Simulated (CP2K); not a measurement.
**C2H4BFO (SMILES C=C(F)BO) at MNDO**

What is the energy change on altering one bond length of C2H4BFO at MNDO? The job is set up through an ASE script.

The results are computed with CP2K 2026.2.

1 further run of the same task is left out (set aside as unsound or not needed).

## 1. Starting point

C2H4BFO: 9 atoms, total charge 0, spin state singlet. As SMILES, `C=C(F)BO`. The coordinates come from a GFN2-xTB relaxation. This is one conformer, not always the lowest.

Bond lengths: C1–C2 1.326 Å, C2–F3 1.376 Å, C2–B4 1.577 Å, B4–O5 1.324 Å, C1–H6 1.073 Å, C1–H7 1.078 Å, B4–H8 1.170 Å, O5–H9 0.962 Å. Angles: C1–C2–F3 117.0°, C1–C2–B4 129.2°, F3–C2–B4 113.9°, C2–B4–O5 121.0°, C2–C1–H6 119.8°, C2–C1–H7 122.3°, C2–B4–H8 121.1°, O5–B4–H8 118.0°, B4–O5–H9 116.1°, H6–C1–H7 117.9°.

## 2. Energy and forces at MNDO

File molecule.xyz:

```xyz
9

C     -1.196390     0.354840     1.002380
C     -0.032710     0.244240     0.375690
F      1.041300     0.896780     0.935220
B      0.316260    -0.543590    -0.944540
O      1.549010    -0.551210    -1.427840
H     -2.064650    -0.135310     0.604860
H     -1.310300     0.926230     1.908820
H     -0.504730    -1.139910    -1.526510
H      2.202210    -0.052070    -0.928080
```

File cp2k_ase.py:

```python
import numpy as np
from ase.io import read
from ase.calculators.cp2k import CP2K

atoms = read("molecule.xyz")
atoms.set_cell([20.3, 18.1, 19.4])
atoms.center()
cp2k_input = """
&FORCE_EVAL
  METHOD Quickstep
  &DFT
    CHARGE 0
    MULTIPLICITY 1
    &QS
      METHOD MNDO
      EPS_DEFAULT 1.0E-10
      &SE
        &COULOMB
          CUTOFF [angstrom] 50
          RC_RANGE [angstrom] 0
        &END COULOMB
        &EXCHANGE
          CUTOFF [angstrom] 50
          RC_RANGE [angstrom] 0
        &END EXCHANGE
      &END SE
    &END QS
    &POISSON
      PERIODIC NONE
      POISSON_SOLVER ANALYTIC
    &END POISSON
    &SCF
      SCF_GUESS ATOMIC
      EPS_SCF 1.0E-07
      MAX_SCF 80
      ADDED_MOS 8
      &DIAGONALIZATION
        ALGORITHM STANDARD
      &END DIAGONALIZATION
      &MIXING
        METHOD DIRECT_P_MIXING
        ALPHA 0.4
      &END MIXING
    &END SCF
    &PRINT
      &MOMENTS
        PERIODIC F
        REFERENCE COM
        MAX_MOMENT 1
      &END MOMENTS
      &MO ON
        ENERGIES T
        OCCUPATION_NUMBERS T
        NDIGITS 6
        &EACH
          QS_SCF 0
        &END EACH
        ADD_LAST NUMERIC
      &END MO
      &HIRSHFELD OFF
      &END HIRSHFELD
    &END PRINT
  &END DFT
  &SUBSYS
  &END SUBSYS
&END FORCE_EVAL
"""
cp2k = CP2K(command="cp2k.psmp -s", label="job", inp=cp2k_input, basis_set=None, basis_set_file=None, potential_file=None, pseudo_potential=None, xc=None, cutoff=None, max_scf=None, charge=None, uks=False,
            force_eval_method=None, print_level="LOW", poisson_solver=None, stress_tensor=False)
atoms.calc = cp2k
print("E / eV:", round(atoms.get_potential_energy(), 6))
forces = atoms.get_forces()
print(np.array2string(forces, precision=5, suppress_small=True))
print("largest force / (eV/A): %.4f" % np.linalg.norm(forces, axis=1).max())
```

Started as:

```bash
$ OMP_NUM_THREADS=1 python cp2k_ase.py
```

Standard output:

```text
E / eV: -1185.411417
[[-1.25885 -0.04737  0.41426]
 [ 3.9007   0.82893 -0.27789]
 [-1.44419 -0.72719 -0.53122]
 [-0.9038   0.02225  0.38432]
 [ 1.04155  0.39194  0.18598]
 [-0.74093 -0.1919   0.00673]
 [-0.38243  0.19908  0.45149]
 [-0.04745  0.01382  0.03786]
 [-0.1646  -0.48956 -0.67152]]
largest force / (eV/A): 3.9975
```

job.out:

```text
CP2K| version string:                                       CP2K version 2026.2
 CP2K| Input file name                                                   job.inp

 GLOBAL| Basis set file name                                           BASIS_SET
 GLOBAL| Potential file name                                           POTENTIAL
 GLOBAL| Coordinate file name                                      __STD_INPUT__
 GLOBAL| Method name                                                        CP2K
 GLOBAL| Project name                                                        job
 GLOBAL| Run type                                                   ENERGY_FORCE
 GLOBAL| FFT library                                                       FFTW3
 GLOBAL| Diagonalization library                                       ScaLAPACK
 GLOBAL| Global print level                                                  LOW
 GLOBAL| Total number of message passing processes                             1
 GLOBAL| Number of threads for this process                                    1
 GLOBAL| CPU model name                                                  UNKNOWN

 GENERATE|  Preliminary Number of Bonds generated:                             0
 GENERATE|  Achieved consistency in connectivity generation.

 *** WARNING in qs_kind_types.F:2264 :: Information provided in the input ***
[... 5 lines left out ...]
 *** WARNING in qs_kind_types.F:2264 :: Information provided in the input ***
[... 5 lines left out ...]
 *** WARNING in qs_kind_types.F:2264 :: Information provided in the input ***
[... 73 lines left out ...]
  *** SCF run converged in    15 steps ***
[... 9 lines left out ...]
  Heat of formation [kcal/mol]:                              -110.04673584923097
[... 14 lines left out ...]
 SE_DIPOLE| Moment [a.u.]           0.32671402       0.03162255      -0.08552319
[... 1 line left out ...]
 SE_DIPOLE| Derivative [a.u.]       0.00000000       0.00000000       0.00000000
[... 27 lines left out ...]
 -------------------------------------------------------------------------------
```

Run time: 1.4 s. Hardware: 1 thread of Arm Neoverse N1, shared host; peak memory 0.14 GiB.

## 3. The distorted shape, same level

File molecule.xyz:

```xyz
9

C     -1.312800     0.365904     1.065072
C     -0.032710     0.244240     0.375690
F      1.041300     0.896780     0.935220
B      0.316260    -0.543590    -0.944540
O      1.549010    -0.551210    -1.427840
H     -2.181060    -0.124246     0.667552
H     -1.426710     0.937294     1.971512
H     -0.504730    -1.139910    -1.526510
H      2.202210    -0.052070    -0.928080
```

cp2k_ase.py: that of step 2 with these lines changed.

```diff
@@ -5,3 +5,3 @@
 atoms = read("molecule.xyz")
-atoms.set_cell([20.3, 18.1, 19.4])
+atoms.set_cell([20.4, 18.1, 19.5])
 atoms.center()
@@ -9,6 +9,4 @@
 &FORCE_EVAL
-  METHOD Quickstep
+  METHOD QUICKSTEP
   &DFT
-    CHARGE 0
-    MULTIPLICITY 1
     &QS
@@ -67,8 +65,10 @@
 """
-cp2k = CP2K(command="cp2k.psmp -s", label="job", inp=cp2k_input, basis_set=None, basis_set_file=None, potential_file=None, pseudo_potential=None, xc=None, cutoff=None, max_scf=None, charge=None, uks=False,
+calc = CP2K(command="cp2k.psmp -s", label="calc", inp=cp2k_input, basis_set=None, basis_set_file=None, potential_file=None, pseudo_potential=None, xc=None, cutoff=None, max_scf=None, charge=None, uks=False,
             force_eval_method=None, print_level="LOW", poisson_solver=None, stress_tensor=False)
-atoms.calc = cp2k
-print("E / eV:", round(atoms.get_potential_energy(), 6))
-forces = atoms.get_forces()
-print(np.array2string(forces, precision=5, suppress_small=True))
-print("largest force / (eV/A): %.4f" % np.linalg.norm(forces, axis=1).max())
+atoms.calc = calc
+e = atoms.get_potential_energy()
+f = atoms.get_forces()
+print(f"energy = {e:.6f} eV")
+print("forces (eV/angstrom):")
+for s, v in zip(atoms.get_chemical_symbols(), f):
+    print(f"{s:2s} {v[0]:10.5f} {v[1]:10.5f} {v[2]:10.5f}")
```

Started as:

```bash
$ OMP_NUM_THREADS=1 python cp2k_ase.py
```

Standard output:

```text
energy = -1185.155683 eV
forces (eV/angstrom):
C     5.15504   -0.50163   -2.80380
C    -2.09654    1.42022    2.98282
F    -2.34527   -0.95962   -0.52566
B    -1.22817    0.15099    0.70583
O     1.09274    0.41157    0.19533
H    -0.32545   -0.16711   -0.12027
H    -0.03831    0.11470    0.18855
H    -0.04808    0.02276    0.05154
H    -0.16598   -0.49186   -0.67433
```

calc.out:

```text
CP2K| version string:                                       CP2K version 2026.2
 CP2K| Input file name                                                  calc.inp

 GLOBAL| Basis set file name                                           BASIS_SET
 GLOBAL| Potential file name                                           POTENTIAL
 GLOBAL| Coordinate file name                                      __STD_INPUT__
 GLOBAL| Method name                                                        CP2K
 GLOBAL| Project name                                                       calc
 GLOBAL| Run type                                                   ENERGY_FORCE
 GLOBAL| FFT library                                                       FFTW3
 GLOBAL| Diagonalization library                                       ScaLAPACK
 GLOBAL| Global print level                                                  LOW
 GLOBAL| Total number of message passing processes                             1
 GLOBAL| Number of threads for this process                                    1
 GLOBAL| CPU model name                                                  UNKNOWN

 GENERATE|  Preliminary Number of Bonds generated:                             0
 GENERATE|  Achieved consistency in connectivity generation.

 *** WARNING in qs_kind_types.F:2264 :: Information provided in the input ***
[... 5 lines left out ...]
 *** WARNING in qs_kind_types.F:2264 :: Information provided in the input ***
[... 5 lines left out ...]
 *** WARNING in qs_kind_types.F:2264 :: Information provided in the input ***
[... 73 lines left out ...]
  *** SCF run converged in    15 steps ***
[... 9 lines left out ...]
  Heat of formation [kcal/mol]:                              -104.14935879031061
[... 14 lines left out ...]
 SE_DIPOLE| Moment [a.u.]           0.37166958       0.01402276      -0.12973283
[... 1 line left out ...]
 SE_DIPOLE| Derivative [a.u.]       0.00000000       0.00000000       0.00000000
[... 27 lines left out ...]
 -------------------------------------------------------------------------------
```

Wall time 1.4 s (1 thread of Arm Neoverse N1, shared host); peak memory 0.14 GiB.

## 4. Outcome

At MNDO:

| quantity | value |
| --- | --- |
| first shape: total energy | -43.56307 Eh |
| first shape: dipole moment | 0.86 D |
| first shape: HOMO energy | -10.46 eV |
| first shape: LUMO energy | 0.10 eV |
| first shape: HOMO–LUMO gap | 10.56 eV |
| first shape: heat of formation | -110.0 kcal/mol |
| distorted shape: total energy | -43.55367 Eh |
| distorted shape: dipole moment | 1.00 D |
| distorted shape: HOMO energy | -9.76 eV |
| distorted shape: LUMO energy | -0.27 eV |
| distorted shape: HOMO–LUMO gap | 9.49 eV |
| distorted shape: heat of formation | -104.1 kcal/mol |
| energy change with the C1–C2 bond stretched from 1.326 to 1.459 Å | 0.256 eV |

What this shows: With the C1–C2 bond stretched from 1.326 to 1.459 Å the energy rises by 0.26 eV (24.7 kJ/mol). The first shape isn't relaxed at this level, so the change isn't measured from a minimum.
